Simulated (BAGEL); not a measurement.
# SiH3BrO2 (SMILES O[SiH](O)Br) at HF/6-31G(d) (density fitting with qzvpp-jkfit, spherical functions)

Aim: the vertical singlet–triplet gap of SiH3BrO2 at HF/6-31G* (density fitting with qzvpp-jkfit, spherical functions), from 2 runs. 

Program for the calculation: BAGEL 1.2.2.

5 further runs of the same task are left out: 4 that didn't finish, 1 set aside as unsound or not needed. Runs told in other sessions of the task aren't counted.

## Step 1: The molecule

The species is SiH3BrO2 (7 atoms), meant as a singlet with charge 0. SMILES: `O[SiH](O)Br`. The coordinates come from a PBE0-D4/def2-TZVP relaxation. This is one conformer, not always the lowest.

Bond lengths: O1–Si2 1.621 Å, Si2–O3 1.631 Å, Si2–Br4 2.230 Å, O1–H5 0.959 Å, Si2–H6 1.469 Å, O3–H7 0.958 Å. Angles: O1–Si2–O3 109.9°, O1–Si2–Br4 111.9°, O3–Si2–Br4 107.4°, O1–Si2–H6 106.2°, O3–Si2–H6 113.6°, Br4–Si2–H6 107.9°, Si2–O1–H5 118.6°, Si2–O3–H7 117.9°.

## Step 2: The energy at HF/6-31G(d) (density fitting with qzvpp-jkfit, spherical functions)

job.json reads:

```json
{ "bagel": [

{
  "title": "molecule",
  "basis": "6-31gs.json",
  "df_basis": "qzvpp-jkfit",
  "angstrom": "true",
  "geometry": [
    { "atom": "O", "xyz": [       0.103900,       1.557700,      -0.261800 ] },
    { "atom": "Si", "xyz": [       0.123700,       0.058100,       0.354300 ] },
    { "atom": "O", "xyz": [       0.760300,      -0.978400,      -0.731700 ] },
    { "atom": "Br", "xyz": [      -1.927700,      -0.665500,       0.845400 ] },
    { "atom": "H", "xyz": [      -0.311100,       1.697600,      -1.115000 ] },
    { "atom": "H", "xyz": [       0.886100,       0.139000,       1.607900 ] },
    { "atom": "H", "xyz": [       0.426000,      -1.876500,      -0.744900 ] }
  ]
},

{
  "title": "hf",
  "charge": 0
},

{
  "title": "print",
  "file": "orbitals.molden",
  "orbitals": "true"
}

]}
```

The basis set 6-31G* is read from a file made from the Basis Set Exchange's data (not shown).

Run with:

```sh
BAGEL_NUM_THREADS=1 BAGEL job.json > job.out
```

The log of the run:

```text
* using 1 threads per process

  ===============================================================
  ===============================================================

  *** Geometry ***

  { "atom" : "O", "xyz" : [      0.196343,      2.943626,     -0.494730 ] },
  { "atom" : "Si", "xyz" : [      0.233759,      0.109793,      0.669530 ] },
  { "atom" : "O", "xyz" : [      1.436759,     -1.848908,     -1.382713 ] },
  { "atom" : "Br", "xyz" : [     -3.642825,     -1.257613,      1.597574 ] },
  { "atom" : "H", "xyz" : [     -0.587894,      3.207999,     -2.107045 ] },
  { "atom" : "H", "xyz" : [      1.674486,      0.262672,      3.038491 ] },
  { "atom" : "H", "xyz" : [      0.805023,     -3.546071,     -1.407657 ] },

  Number of auxiliary basis functions:      602

  Since a DF basis is specified, we compute 2- and 3-index integrals:
    o Being stored without compression. Storage requirement is 0.034 GB

  Number of basis functions:       84
  Number of electrons      :       68

    * METHOD: MOLECULE                             0.43

  *** RHF ***

  === Nuclear Repulsion ===
   339.8016654385

      * DIIS with orbital gradients will be used.

  === RHF iteration (6-31gs.json) ===
      0      -3012.36521375          0.02205263           0.13
      1      -3012.53007594          0.01386548           0.12
      2      -3012.62562062          0.00110893           0.12
      3      -3012.62661580          0.00029546           0.12
      4      -3012.62666859          0.00008156           0.13
      5      -3012.62667397          0.00001952           0.13
      6      -3012.62667458          0.00000573           0.13
      7      -3012.62667464          0.00000147           0.13
      8      -3012.62667464          0.00000053           0.13
      9      -3012.62667464          0.00000020           0.13
     10      -3012.62667464          0.00000004           0.13
     11      -3012.62667464          0.00000002           0.13
     12      -3012.62667464          0.00000001           0.12
    * SCF iteration converged.

    * Permanent dipole moment:
           (   -0.041200,     0.385172,     0.471881) a.u.

    * METHOD: HF                                   1.96

    * METHOD: PRINT                                0.02

  ===============================================================
```

Wall time 2.5 s (1 thread of Arm Neoverse V1, shared host); peak memory 0.16 GiB.

## Step 3: The triplet at the same level

input.json reads:

```json
{ "bagel": [

{
  "title": "molecule",
  "basis": "6-31gs.json",
  "df_basis": "qzvpp-jkfit",
  "angstrom": "true",
  "geometry": [
    { "atom": "O", "xyz": [    0.103900,    1.557700,   -0.261800 ] },
    { "atom": "Si", "xyz": [    0.123700,    0.058100,    0.354300 ] },
    { "atom": "O", "xyz": [    0.760300,   -0.978400,   -0.731700 ] },
    { "atom": "Br", "xyz": [   -1.927700,   -0.665500,    0.845400 ] },
    { "atom": "H", "xyz": [   -0.311100,    1.697600,   -1.115000 ] },
    { "atom": "H", "xyz": [    0.886100,    0.139000,    1.607900 ] },
    { "atom": "H", "xyz": [    0.426000,   -1.876500,   -0.744900 ] }
  ]
},
{
  "title": "uhf",
  "nopen": 2
},
{
  "title": "print",
  "file": "orbitals.molden",
  "orbitals": "true"
}

]}
```

The basis set 6-31G* is read from a file made from the Basis Set Exchange's data (not shown).

Run with:

```sh
BAGEL_NUM_THREADS=1 BAGEL input.json > input.out
```

The log of the run:

```text
* using 1 threads per process

  ===============================================================
  ===============================================================

  *** Geometry ***

  { "atom" : "O", "xyz" : [      0.196343,      2.943626,     -0.494730 ] },
  { "atom" : "Si", "xyz" : [      0.233759,      0.109793,      0.669530 ] },
  { "atom" : "O", "xyz" : [      1.436759,     -1.848908,     -1.382713 ] },
  { "atom" : "Br", "xyz" : [     -3.642825,     -1.257613,      1.597574 ] },
  { "atom" : "H", "xyz" : [     -0.587894,      3.207999,     -2.107045 ] },
  { "atom" : "H", "xyz" : [      1.674486,      0.262672,      3.038491 ] },
  { "atom" : "H", "xyz" : [      0.805023,     -3.546071,     -1.407657 ] },

  Number of auxiliary basis functions:      602

  Since a DF basis is specified, we compute 2- and 3-index integrals:
    o Being stored without compression. Storage requirement is 0.034 GB

  Number of basis functions:       84
  Number of electrons      :       68

    * METHOD: MOLECULE                             0.43

  *** Open-shell HF ***

  === Nuclear Repulsion ===
   339.8016654385

      * DIIS with orbital gradients will be used.

  === UHF iteration (6-31gs.json) ===
      0      -3011.93040380          0.04579750           0.25
      1      -3012.09065681          0.03630279           0.24
      2      -3012.19477263          0.02573272           0.24
      3      -3012.29534103          0.00249467           0.25
      4      -3012.31230616          0.00217824           0.24
      5      -3012.32290088          0.00164898           0.24
      6      -3012.33315806          0.00084197           0.25
      7      -3012.33463366          0.00068621           0.24
      8      -3012.33598557          0.00044342           0.25
      9      -3012.33666174          0.00031044           0.24
[... 59 lines of this table left out ...]
     69      -3012.33760767          0.00000001           0.25
     70      -3012.33760767          0.00000001           0.27
     71      -3012.33760767          0.00000001           0.27
     72      -3012.33760767          0.00000001           0.25
    * SCF iteration converged.

    * S^2 (UHF) is 2.0113

    * Permanent dipole moment:
           (    1.020981,     0.731612,     0.254723) a.u.

    * METHOD: UHF                                 18.58

    * METHOD: PRINT                                0.02

  ===============================================================
```

It took 19 s on 1 thread of Arm Neoverse V1, shared host; peak memory 0.16 GiB.

## Step 4: Results

Level: HF/6-31G* (density fitting with qzvpp-jkfit, spherical functions).

```
                                        quantity           value
                           singlet: total energy  -3012.62667 Eh
                          singlet: dipole moment          1.55 D
                            singlet: HOMO energy       -11.61 eV
                            singlet: LUMO energy         4.57 eV
                          singlet: HOMO–LUMO gap        16.19 eV
                           triplet: total energy  -3012.33761 Eh
                          triplet: dipole moment          3.26 D
                                   triplet: ⟨S²⟩           2.011
vertical energy of the triplet above the singlet        7.866 eV
```

At this shape the triplet lies 7.87 eV (181 kcal/mol) above the singlet.
